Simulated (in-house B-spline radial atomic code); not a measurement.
# Ra⁶⁰⁺: starting-point dependence of G0W0 and RPA

Aim: see how far the highest quasi-particle level and the RPA correlation energy of Ra⁶⁰⁺ depend on the orbitals that they are built on.

Program: an in-house B-spline radial atomic code, version 1. Level of theory: RPA, second order, AC-SOSEX and G0W0 (contour deformation) on a non-relativistic mean field, all electrons; no spin-orbit coupling, Breit or QED terms. These are calculated values, not measurements, unless marked.

## 1. The atom as given

| Quantity | Value |
| --- | --- |
| element | radium (Z = 88) |
| charge | +60 |
| electrons | 28 |
| configuration | [Ar] 3d10 |
| Hamiltonian | non-relativistic, point nucleus |
| starts | Hartree-Fock, PBE, B3LYP, PBE0, SCAN |

Outer shells as boxes (Hund's rule):

Ra60+
```
[Ar] core
3d [↑↓][↑↓][↑↓][↑↓][↑↓]
```

## 2. Hartree-Fock start

Settings of the run:

```ini
Z = 88
electrons = 28.0
configuration = [Ar] 3d10
hamiltonian = nr
method = hf
lmax = 9
spin_polarised = False
box_radius = 1.83
intervals = 47
```

Launch:

```console
> python run_gw.py task.json out
```

One command runs all members of the session, one after another, from task.json.

From the run's result record (rounded, not every field):

```text
status: converged
energies [hartree]:
  mean_field: -20097.76695
  exx_total: -20097.76695
  exchange: -267.8703053
  rpa: -2.1591305
  rpa_summed: -2.1281228
  direct_second_order: -2.2226773
  second_order_exchange: 0.63116539
  sosex: 0.62169454
rpa_by_multipole [hartree]: [-0.442249, -0.82052, -0.360566, -0.239427, -0.123847, -0.0731733, -0.0359304, -0.0197958, -0.00855504, -0.00319348, -0.000747843, -0.000117915]
polarisability [bohr^3: independent particles, RPA]: [0.00096929, 0.000910203]
gap [hartree]: 107.1458
levels [hartree]:
  - {"name": "3d", "occ": 1, "e": -242.5243, "sx": -11.61682, "vxc": -11.61682, "sc": 0.08078137, "z": 0.9981938, "qp": -242.4465, "tail": -0.003032915}
  - {"name": "3p", "occ": 1, "e": -259.2555, "sx": -11.83964, "vxc": -11.83964, "sc": 0.162431, "z": 0.9980919, "qp": -259.0956, "tail": -0.002523279}
  - {"name": "3s", "occ": 1, "e": -268.6246, "sx": -12.09348, "vxc": -12.09348, "sc": 0.1975653, "z": 0.9980613, "qp": -268.4293, "tail": -0.00228983}
  - {"name": "4s", "occ": 0, "e": -135.3784, "sx": -1.374793, "vxc": -1.374793, "sc": -0.06568974, "z": 0.999547, "qp": -135.4447, "tail": -0.0005764956}
```

Run time: 0.6 s. Hardware: 1 thread, shared host.

In the record, exx_total is the Hartree-Fock functional on the start's orbitals, rpa_summed the RPA energy up to lmax and rpa the same with the tail beyond it, gap the smallest same-spin excitation energy of the start. For a level, e is the start's value, sx and sc the exchange and correlation self-energies, vxc the start's own term, z the quasi-particle weight, and qp = e + sx − vxc + sc + tail. Deeper levels of weight under 0.85 meet poles of the self-energy and are not shown.

Highest level 3d: -6599.422 eV in the start, -6597.306 eV after G0W0, weight 1.00.

The largest part of the RPA energy comes from multipole 1 (39 % of the sum).

## 3. PBE start

Settings: those of step 2 with these lines changed.

```diff
@@ -4,3 +4,3 @@
 hamiltonian = nr
-method = hf
+method = pbe,pbe
 lmax = 9
```

From the record:

```text
status: converged
energies [hartree]:
  mean_field: -20097.43152
  exx_total: -20097.75587
  exchange: -267.8102591
  rpa: -2.2054018
  rpa_summed: -2.174256
  direct_second_order: -2.2729333
  second_order_exchange: 0.64373716
  sosex: 0.63369358
rpa_by_multipole [hartree]: [-0.455073, -0.839127, -0.367681, -0.243726, -0.125694, -0.0741156, -0.0362434, -0.0199207, -0.00859846, -0.00320754, -0.000750808, -0.000118352]
polarisability [bohr^3: independent particles, RPA]: [0.00101272, 0.000948876]
gap [hartree]: 102.4629
levels [hartree]:
  - {"name": "3d", "occ": 1, "e": -239.3179, "sx": -11.62048, "vxc": -8.401025, "sc": 0.09230307, "z": 0.9979789, "qp": -242.4481, "tail": -0.003044542}
  - {"name": "3p", "occ": 1, "e": -255.3043, "sx": -11.82626, "vxc": -7.867348, "sc": 0.1774229, "z": 0.9978365, "qp": -259.0883, "tail": -0.002532537}
  - {"name": "3s", "occ": 1, "e": -264.11, "sx": -12.06248, "vxc": -7.546141, "sc": 0.2137704, "z": 0.9977894, "qp": -268.4149, "tail": -0.0022958}
  - {"name": "2p", "occ": 1, "e": -687.7378, "sx": -25.1076, "vxc": -16.19108, "sc": 1.000051, "z": 0.8950181, "qp": -695.6554, "tail": -0.001093246}
  - {"name": "4s", "occ": 0, "e": -136.855, "sx": -1.423098, "vxc": -2.906101, "sc": -0.06987381, "z": 0.9994931, "qp": -135.4425, "tail": -0.0005955751}
```

Run time: 0.6 s. Hardware: 1 thread, shared host.

The 3d level moves from -6512.173 to -6597.350 eV (weight 1.00).

## 4. B3LYP start

Settings: those of step 3 with these lines changed.

```diff
@@ -4,3 +4,3 @@
 hamiltonian = nr
-method = pbe,pbe
+method = b3lyp
 lmax = 9
```

From the record:

```text
status: converged
energies [hartree]:
  mean_field: -20098.26533
  exx_total: -20097.75903
  exchange: -267.8228984
  rpa: -2.1960489
  rpa_summed: -2.164933
  direct_second_order: -2.262763
  second_order_exchange: 0.64118094
  sosex: 0.63125527
rpa_by_multipole [hartree]: [-0.452552, -0.835343, -0.36623, -0.242843, -0.125313, -0.0739189, -0.0361777, -0.0198942, -0.00858918, -0.00320451, -0.000750157, -0.000118254]
polarisability [bohr^3: independent particles, RPA]: [0.0010038, 0.000940956]
gap [hartree]: 103.1464
levels [hartree]:
  - {"name": "3d", "occ": 1, "e": -239.9777, "sx": -11.62013, "vxc": -9.063698, "sc": 0.08986328, "z": 0.9980249, "qp": -242.4473, "tail": -0.003042009}
  - {"name": "3p", "occ": 1, "e": -256.1064, "sx": -11.82852, "vxc": -8.673989, "sc": 0.1741956, "z": 0.9978921, "qp": -259.0893, "tail": -0.002530446}
  - {"name": "3s", "occ": 1, "e": -265.0143, "sx": -12.06737, "vxc": -8.456329, "sc": 0.2102567, "z": 0.9978491, "qp": -268.4174, "tail": -0.002294339}
  - {"name": "2p", "occ": 1, "e": -689.577, "sx": -25.10741, "vxc": -18.03585, "sc": 0.9141597, "z": 0.9312625, "qp": -695.7358, "tail": -0.001313398}
  - {"name": "4s", "occ": 0, "e": -136.8313, "sx": -1.392337, "vxc": -2.848577, "sc": -0.0681272, "z": 0.9995103, "qp": -135.4438, "tail": -0.0005826357}
```

Wall time 0.6 s (1 thread, shared host).

The 3d level moves from -6530.126 to -6597.327 eV (weight 1.00).

## 5. PBE0 start

Settings: those of step 4 with these lines changed.

```diff
@@ -4,3 +4,3 @@
 hamiltonian = nr
-method = b3lyp
+method = pbe0
 lmax = 9
```

From the record:

```text
status: converged
energies [hartree]:
  mean_field: -20097.93311
  exx_total: -20097.7609
  exchange: -267.8267065
  rpa: -2.1935668
  rpa_summed: -2.1624549
  direct_second_order: -2.2600597
  second_order_exchange: 0.64052222
  sosex: 0.63062791
rpa_by_multipole [hartree]: [-0.451759, -0.834372, -0.365868, -0.242635, -0.125228, -0.0738786, -0.0361654, -0.0198898, -0.00858776, -0.00320409, -0.000750084, -0.000118246]
polarisability [bohr^3: independent particles, RPA]: [0.00100141, 0.000938811]
gap [hartree]: 103.6518
levels [hartree]:
  - {"name": "3d", "occ": 1, "e": -240.1406, "sx": -11.61964, "vxc": -9.226609, "sc": 0.08920168, "z": 0.9980372, "qp": -242.4475, "tail": -0.003041741}
  - {"name": "3p", "occ": 1, "e": -256.313, "sx": -11.82988, "vxc": -8.882014, "sc": 0.1734156, "z": 0.9979062, "qp": -259.09, "tail": -0.002530347}
  - {"name": "3s", "occ": 1, "e": -265.2591, "sx": -12.07066, "vxc": -8.703968, "sc": 0.2094437, "z": 0.9978638, "qp": -268.4187, "tail": -0.002294445}
  - {"name": "2p", "occ": 1, "e": -689.98, "sx": -25.10625, "vxc": -18.43528, "sc": 0.8835259, "z": 0.9673588, "qp": -695.7688, "tail": -0.001367145}
  - {"name": "4s", "occ": 0, "e": -136.4888, "sx": -1.410953, "vxc": -2.524866, "sc": -0.068798, "z": 0.9995074, "qp": -135.4443, "tail": -0.0005907958}
```

Wall time 0.6 s (1 thread, shared host).

G0W0 moves 3d down by 62.8 eV, to -6597.331 eV.

## 6. SCAN start

Settings: those of step 5 with these lines changed.

```diff
@@ -4,3 +4,3 @@
 hamiltonian = nr
-method = pbe0
+method = scan,scan
 lmax = 9
```

From the record:

```text
status: converged
energies [hartree]:
  mean_field: -20099.42272
  exx_total: -20097.76103
  exchange: -267.8468037
  rpa: -2.1954504
  rpa_summed: -2.1644528
  direct_second_order: -2.2622347
  second_order_exchange: 0.64080684
  sosex: 0.63087735
rpa_by_multipole [hartree]: [-0.452282, -0.835891, -0.366131, -0.242701, -0.125142, -0.0737834, -0.0360771, -0.019828, -0.00855895, -0.00319251, -0.000747212, -0.000117758]
polarisability [bohr^3: independent particles, RPA]: [0.00100475, 0.00094155]
gap [hartree]: 103.4156
levels [hartree]:
  - {"name": "3d", "occ": 1, "e": -239.5694, "sx": -11.6154, "vxc": -8.649997, "sc": 0.09026172, "z": 0.9980188, "qp": -242.4475, "tail": -0.003029746}
  - {"name": "3p", "occ": 1, "e": -255.9212, "sx": -11.8338, "vxc": -8.491853, "sc": 0.1753287, "z": 0.9978805, "qp": -259.0903, "tail": -0.002519396}
  - {"name": "3s", "occ": 1, "e": -264.9891, "sx": -12.08506, "vxc": -8.443999, "sc": 0.2116909, "z": 0.9978359, "qp": -268.4208, "tail": -0.002284517}
  - {"name": "2p", "occ": 1, "e": -688.9609, "sx": -25.10775, "vxc": -17.4107, "sc": 0.9131413, "z": 0.9556519, "qp": -695.7462, "tail": -0.001346873}
  - {"name": "4s", "occ": 0, "e": -136.1538, "sx": -1.413519, "vxc": -2.195293, "sc": -0.06896553, "z": 0.9995059, "qp": -135.4416, "tail": -0.0005885811}
```

Wall time 0.6 s (1 thread, shared host).

G0W0 moves 3d down by 78.3 eV, to -6597.333 eV.

## 7. Comparison

| start | level | mean field (eV) | G0W0 (eV) | weight | RPA (hartree) | RPA+SOSEX (hartree) | α, direct RPA (bohr³) | time | miss (eV) |
| --- | --- | --- | --- | --- | --- | --- | --- | --- | --- |
| Hartree-Fock | 3d | -6599.422 | -6597.306 | 0.998 | -2.15913 | -1.53744 | 0.0009102 | 0.6 s | +32.3 |
| PBE | 3d | -6512.173 | -6597.350 | 0.998 | -2.20540 | -1.57171 | 0.0009489 | 0.6 s | +32.3 |
| B3LYP | 3d | -6530.126 | -6597.327 | 0.998 | -2.19605 | -1.56479 | 0.0009410 | 0.6 s | +32.3 |
| PBE0 | 3d | -6534.558 | -6597.331 | 0.998 | -2.19357 | -1.56294 | 0.0009388 | 0.6 s | +32.3 |
| SCAN | 3d | -6519.014 | -6597.333 | 0.998 | -2.19545 | -1.56457 | 0.0009415 | 0.6 s | +32.3 |

The miss is the G0W0 removal energy (the level with its sign changed) less the tabulated theoretical ionisation energy, 6565.0 ± 10 eV. Times are single runs on a shared host.

## 8. Results

| quantity | value |
| --- | --- |
| highest level, mean field (range over the runs) | -6599.422 to -6512.173 eV |
| highest level, G0W0 (range over the runs) | -6597.350 to -6597.306 eV |
| RPA correlation energy | -2.205 to -2.159 hartree |
| RPA+SOSEX | -1.5717 to -1.5374 hartree |
| tabulated theoretical ionisation energy (3d shell) | 6565.0 ± 10 eV (NIST Atomic Spectra Database, ionization energies) |
| G0W0 removal energy less that value | +32.3 eV |

G0W0 turns a spread of 87.2 eV among the starts into one of 0.044 eV, 0.050 % of it. On the semilocal starts the correction is downwards, 78 to 85 eV, since their self-interaction lifts occupied levels. The RPA energy is largest in size on PBE and smallest on Hartree-Fock, 2.1 % apart; over the runs it loosely follows the gap of the start, as smaller excitation energies give more correlation. All runs miss the tabulated theoretical ionisation energy, 6565.0 ± 10 eV, by about +32.3 eV (+0.49 %), far more than they differ among themselves. Relativity is left out, and for this shell its effect can be as large as the miss, so the comparison tests the Hamiltonian as much as the method. Read as a removal energy, the bare PBE level is off by -52.8 eV (-0.80 %) and the nearest bare level, PBE0's, by -30.4 eV. For so heavy an element the non-relativistic levels are a model, not the real atom's.
